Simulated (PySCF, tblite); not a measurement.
# C4H8BP: geometry, infrared bands and NMR shifts

Aim: predict the infrared bands and NMR shifts of C4H8BP (`[BH3-][PH+]1C=CC=C1`).

The runs use tblite 0.8.0 and PySCF 2.14.0, with density-fitted response routines of our own; the level of theory stands in each step. All values are computed, except where a source is named. Atoms count from 0, in the outputs and in this text.

## Step 1: The molecule as given

14 atoms, charge 0, multiplicity 1; geometry from: force field or distance geometry start.

Bonds of the start (Å): B0–P1 1.90, P1–C2 1.77, C2–C3 1.34, C3–C4 1.46, C4–C5 1.32, C5–P1 1.77, B0–H6 1.20, B0–H7 1.18, B0–H8 1.19, P1–H9 1.42, C2–H10 1.08, C3–H11 1.09, C4–H12 1.09, C5–H13 1.08.

## Step 2: Geometry optimisation with GFN2-xTB

Job settings and geometry (Å):

```
{"job": {"kind": "relax", "xc": "GFN2-xTB", "basis": "xTB"}, "charge": 0, "multiplicity": 1}
B      2.089600     0.210700    -0.317700
P      0.518000    -0.015000     0.722800
C     -0.491200    -1.327800     0.101700
C     -1.652800    -0.847500    -0.373100
C     -1.783000     0.600400    -0.226200
C     -0.728200     1.176000     0.320400
H      1.778600     0.293000    -1.470000
H      2.814000    -0.711700    -0.154100
H      2.640800     1.210500     0.016200
H      0.747400    -0.124800     2.121700
H     -0.226100    -2.371400     0.083100
H     -2.420500    -1.490000    -0.794600
H     -2.657400     1.157600    -0.548700
H     -0.629700     2.239400     0.496300
```

On the command line:

```console
$ OMP_NUM_THREADS=1 python probes_run.py task.json out
```

One launch serves the whole session: the jobs run in the order shown.

Log:

```text
step      E/eV     max force
  0    -444.46667    1.865
  1    -444.54745    1.334
  2    -444.61198    0.730
  3    -444.68568    0.611
  4    -444.70268    0.428
  5    -444.71398    0.196
  6    -444.71798    0.162
  7    -444.72261    0.205
  8    -444.72616    0.158
  9    -444.72839    0.114
 10    -444.73005    0.113
 11    -444.73125    0.094
 12    -444.73230    0.082
 13    -444.73331    0.084
 14    -444.73414    0.063
 15    -444.73460    0.054
 16    -444.73485    0.043
 17    -444.73506    0.038
 18    -444.73531    0.042
 19    -444.73554    0.038
 20    -444.73572    0.034
 21    -444.73587    0.032
 22    -444.73602    0.028
 23    -444.73616    0.028
 24    -444.73629    0.032
 25    -444.73641    0.034
 26    -444.73661    0.037
 27    -444.73695    0.051
 28    -444.73747    0.060
 29    -444.73802    0.050
 30    -444.73841    0.046
 31    -444.73866    0.035
 32    -444.73889    0.045
 33    -444.73917    0.048
 34    -444.73945    0.044
 35    -444.73966    0.046
 36    -444.73980    0.034
 37    -444.73990    0.025
 38    -444.73995    0.014
 39    -444.73998    0.012
 40    -444.74000    0.010
 41    -444.74001    0.014
 42    -444.74003    0.012
 43    -444.74005    0.008
```

Step by step: (not every step is listed)

| step | energy from step 0 (eV) | largest force (eV/Å) |
| --- | --- | --- |
| 0 | 0.0000 | 1.8648 |
| 1 | -0.0808 | 1.3345 |
| 2 | -0.1453 | 0.7304 |
| 3 | -0.2190 | 0.6107 |
| 4 | -0.2360 | 0.4276 |
| 5 | -0.2473 | 0.1959 |
| 6 | -0.2513 | 0.1617 |
| 7 | -0.2559 | 0.2046 |
| 8 | -0.2595 | 0.1580 |
| 11 | -0.2646 | 0.0935 |
| 14 | -0.2675 | 0.0634 |
| 17 | -0.2684 | 0.0383 |
| 20 | -0.2690 | 0.0337 |
| 23 | -0.2695 | 0.0282 |
| 26 | -0.2699 | 0.0366 |
| 29 | -0.2713 | 0.0497 |
| 32 | -0.2722 | 0.0449 |
| 35 | -0.2730 | 0.0461 |
| 38 | -0.2733 | 0.0139 |
| 39 | -0.2733 | 0.0117 |
| 40 | -0.2733 | 0.0102 |
| 41 | -0.2733 | 0.0144 |
| 42 | -0.2734 | 0.0123 |
| 43 | -0.2734 | 0.0083 |

Close pairs (by a distance rule), those that changed most:

| bond | before (Å) | after (Å) | change (Å) |
| --- | --- | --- | --- |
| P1–H9 | 1.422 | 1.391 | -0.031 |
| B0–P1 | 1.898 | 1.929 | +0.031 |
| P1–C2 | 1.769 | 1.795 | +0.026 |
| C4–C5 | 1.320 | 1.346 | +0.026 |
| P1–C5 | 1.770 | 1.795 | +0.024 |
| C3–C4 | 1.461 | 1.443 | -0.018 |
| C3–H11 | 1.086 | 1.079 | -0.008 |
| C4–H12 | 1.086 | 1.079 | -0.007 |

The end geometry stands in the next job.

## Step 3: Harmonic vibrations with GFN2-xTB

Job settings and geometry (Å):

```
{"job": {"kind": "ir", "xc": "GFN2-xTB", "basis": "xTB"}, "charge": 0, "multiplicity": 1}
B      2.239218     0.232119    -0.361978
P      0.572731    -0.001564     0.582025
C     -0.521233    -1.344456     0.112243
C     -1.694142    -0.849154    -0.324788
C     -1.821547     0.582628    -0.195784
C     -0.747291     1.190180     0.341714
H      1.912666     0.306043    -1.503956
H      2.862298    -0.745061    -0.093693
H      2.685575     1.239920     0.085363
H      0.596931    -0.125113     1.966901
H     -0.228636    -2.380211     0.091094
H     -2.494905    -1.447814    -0.729729
H     -2.721187     1.093778    -0.500586
H     -0.641156     2.248232     0.509007
```

Log:

```text
mode    cm-1     km/mol
  1      99.7      4.04
  2     119.2      2.15
  3     180.3      0.01
  4     327.0      5.04
  5     434.0      1.54
  6     453.6      1.78
  7     596.5     13.02
  8     632.7      0.06
  9     675.3      2.05
 10     715.5      1.58
 11     730.0      4.52
 12     759.1     40.73
 13     796.5      1.62
 14     799.7     13.60
 15     830.1     55.92
 16     861.9      8.74
 17     877.6     10.66
 18     891.1      0.79
 19    1018.7      3.48
 20    1062.9    240.25
 21    1081.9      0.00
 22    1088.2      0.75
 23    1185.5     33.93
 24    1195.7     26.91
 25    1226.7      0.80
 26    1313.5      0.58
 27    1486.6      5.98
 28    1583.1      0.07
 29    2288.5    191.78
 30    2454.5    160.39
 31    2455.2    134.50
 32    2455.4    117.04
 33    3088.0      9.28
 34    3094.9     30.45
 35    3109.4     15.77
 36    3110.0      9.73
```

The strongest bands and the atoms that carry them (share of the mass-weighted mode):

| cm⁻¹ | km/mol | atoms |
| --- | --- | --- |
| 759 | 40.7 | H13 18 %, H10 18 %, H6 15 % |
| 830 | 55.9 | H9 39 %, H6 16 % |
| 1063 | 240.2 | H6 28 %, H8 27 %, H7 27 %, B0 15 % |
| 1186 | 33.9 | H7 42 %, H8 42 % |
| 2288 | 191.8 | H9 97 % |
| 2454 | 160.4 | H6 67 %, H7 16 % |
| 2455 | 134.5 | H7 74 %, H6 12 % |
| 2455 | 117.0 | H8 79 %, H6 15 % |

## Step 4: Nuclear shieldings: PBE0/pcSseg-1

Same as in step 3 but for these lines:

```diff
@@ -1,2 +1,2 @@
-{"job": {"kind": "ir", "xc": "GFN2-xTB", "basis": "xTB"}, "charge": 0, "multiplicity": 1}
+{"job": {"kind": "nmr", "xc": "PBE0", "basis": "pcSseg-1"}, "charge": 0, "multiplicity": 1}
 B      2.239218     0.232119    -0.361978
```

Level: GIAO PBE0/pcSseg-1 NMR shielding, non-relativistic, gas phase.

Log:

```text
coarse grid: 12016 points
cycle   1  E = -522.8918725006  dE =  8.749e-01  |g| = 4.310e-01  |ddm| = 3.399e+00
cycle   2  E = -522.8989200557  dE = -7.048e-03  |g| = 4.090e-01  |ddm| = 1.087e+00
cycle   3  E = -522.9523326800  dE = -5.341e-02  |g| = 2.537e-02  |ddm| = 5.403e-01
cycle   4  E = -522.9524322521  dE = -9.957e-05  |g| = 1.917e-02  |ddm| = 6.502e-02
cycle   5  E = -522.9525266599  dE = -9.441e-05  |g| = 8.332e-03  |ddm| = 2.795e-02
cycle   6  E = -522.9525444417  dE = -1.778e-05  |g| = 8.861e-04  |ddm| = 7.531e-03
cycle   7  E = -522.9525446210  dE = -1.793e-07  |g| = 3.086e-04  |ddm| = 1.050e-03
final grid: 110944 points
cycle   8  E = -522.9891962786  dE = -3.026e-05  |g| = 6.992e-03  |ddm| = 2.875e-02
cycle   9  E = -522.9891943002  dE =  1.978e-06  |g| = 7.563e-03  |ddm| = 1.368e-02
cycle  10  E = -522.9892094662  dE = -1.517e-05  |g| = 1.223e-03  |ddm| = 8.152e-03
cycle  11  E = -522.9892098834  dE = -4.172e-07  |g| = 2.999e-04  |ddm| = 1.445e-03
cycle  12  E = -522.9892099050  dE = -2.161e-08  |g| = 7.838e-05  |ddm| = 3.062e-04
cycle  13  E = -522.9892099067  dE = -1.661e-09  |g| = 1.923e-05  |ddm| = 1.176e-04
cycle  14  E = -522.9892099068  dE = -1.302e-10  |g| = 3.840e-06  |ddm| = 3.291e-05
converged SCF energy = -522.9892099068

GIAO shielding tensors (ppm)
atom      isotropic    diamagn.    paramagn.     s11        s22        s33       span
  0 B      150.888     188.220     -37.333    146.631    148.746    157.286     10.655
  1 P      334.805     967.343    -632.537    242.933    370.232    391.252    148.319
  2 C       46.547     263.033    -216.486    -54.508     37.192    156.958    211.466
  3 C       35.870     254.668    -218.798    -73.677     35.851    145.436    219.113
  4 C       35.851     254.669    -218.818    -73.690     35.815    145.428    219.118
  5 C       46.591     263.032    -216.441    -54.441     37.224    156.991    211.433
  6 H       31.152      28.508       2.644     27.253     29.950     36.252      8.999
  7 H       30.611      28.309       2.302     26.951     29.166     35.717      8.766
  8 H       30.612      28.310       2.302     26.952     29.167     35.717      8.765
  9 H       26.119      28.969      -2.850     21.690     23.115     33.554     11.864
 10 H       24.819      31.914      -7.095     23.443     24.205     26.809      3.366
 11 H       24.348      30.691      -6.343     22.530     22.877     27.638      5.108
 12 H       24.348      30.692      -6.344     22.532     22.876     27.637      5.106
 13 H       24.822      31.916      -7.094     23.443     24.212     26.811      3.368
```

It took 23 s on 1 thread of Intel Xeon Platinum 8375C at 2.90GHz, shared host; peak memory 0.71 GiB.

The references, computed at this level on geometries of the same kind, shield at (ppm): ¹H TMS 31.72, ¹³C TMS 186.9, ³¹P H3PO4 318.4, ¹¹B BF3·OEt2 100.1. Their shielding less the atom's gives the shift. The references are single molecules in the gas phase, so shifts against H2O, NH3, PH3, H3PO4 or CFCl3 are not on the usual liquid scales and can be off by tens of ppm. Atoms listed in one row are averaged.

| atoms | environment | σ (ppm) | δ (ppm) | δ scaled to CDCl3 |
| --- | --- | --- | --- | --- |
| C3, C4 | alkene CH | 35.9 | 151.1 | 145.5 |
| C2, C5 | alkene CH | 46.6 | 140.4 | 135.1 |
| H11, H12 | hydrogen on an alkene CH | 24.35 | 7.37 | 7.05 |
| H10, H13 | hydrogen on an alkene CH | 24.82 | 6.90 | 6.61 |
| H9 | hydrogen on a phosphorus bonded to 2 C, B, in a 5-membered ring | 26.12 | 5.60 | – |
| H6, H7, H8 | hydrogen on a boron bonded to P | 30.79 | 0.93 | – |
| B0 | boron bonded to P, 3 H | 150.9 | -50.8 | – |
| P1 | phosphorus bonded to 2 C, B, H, in a 5-membered ring | 334.8 | -16.4 | – |

The scaled column applies a straight-line fit of computed shieldings to shifts measured in CDCl3 (root-mean-square error 0.16 ppm for H, 1.9 ppm for C).

The run also stored atomic charges by several schemes (e):

| atoms | Mulliken | IAO | Hirshfeld | ESP fit |
| --- | --- | --- | --- | --- |
| B0 | -0.19 | -0.65 | -0.15 | -0.28 |
| P1 | 0.46 | 0.92 | 0.35 | 0.64 |
| C2, C5 | -0.35 | -0.37 | -0.09 | -0.42 |
| C3, C4 | -0.05 | -0.13 | -0.03 | -0.05 |

Mayer bond orders: B0–P1 0.81, P1–C2 0.95, C2–C3 1.77, C3–C4 1.10, C4–C5 1.77, C5–P1 0.95.

Ring of atoms P1, C2, C3, C4, C5: NICS(0) -2.8, NICS(1) -4.8, NICS(1)zz -8.1 ppm (means of both faces).

## Step 5: Results

| quantity | value |
| --- | --- |
| strongest single infrared mode (GFN2-xTB) | 1063 cm⁻¹, 240 km/mol |
| zero-point energy (GFN2-xTB) | 64.4 kcal/mol |
| ¹³C shifts against TMS (PBE0/pcSseg-1, means over atoms taken as alike) | 151.1, 140.4 ppm |
| ¹H shifts against TMS (PBE0/pcSseg-1, means over atoms taken as alike) | 7.37, 6.90, 5.60, 0.93 ppm |
| ¹¹B shifts against BF3·OEt2 (PBE0/pcSseg-1) | -50.8 ppm |
| ³¹P shifts against H3PO4 (PBE0/pcSseg-1) | -16.4 ppm |

**Reading.** Over 43 steps the energy fell by 0.273 eV; of the close pairs, P1–H9 changed most, 1.422 to 1.391 Å. No mode is imaginary among the 36: a minimum at this level. The strongest single mode, at 1063 cm⁻¹, moves mainly H6, H8 and H7. GFN2-xTB is a fitted tight-binding method: band positions and strengths are rough. Its intensities can rank the bands wrongly.
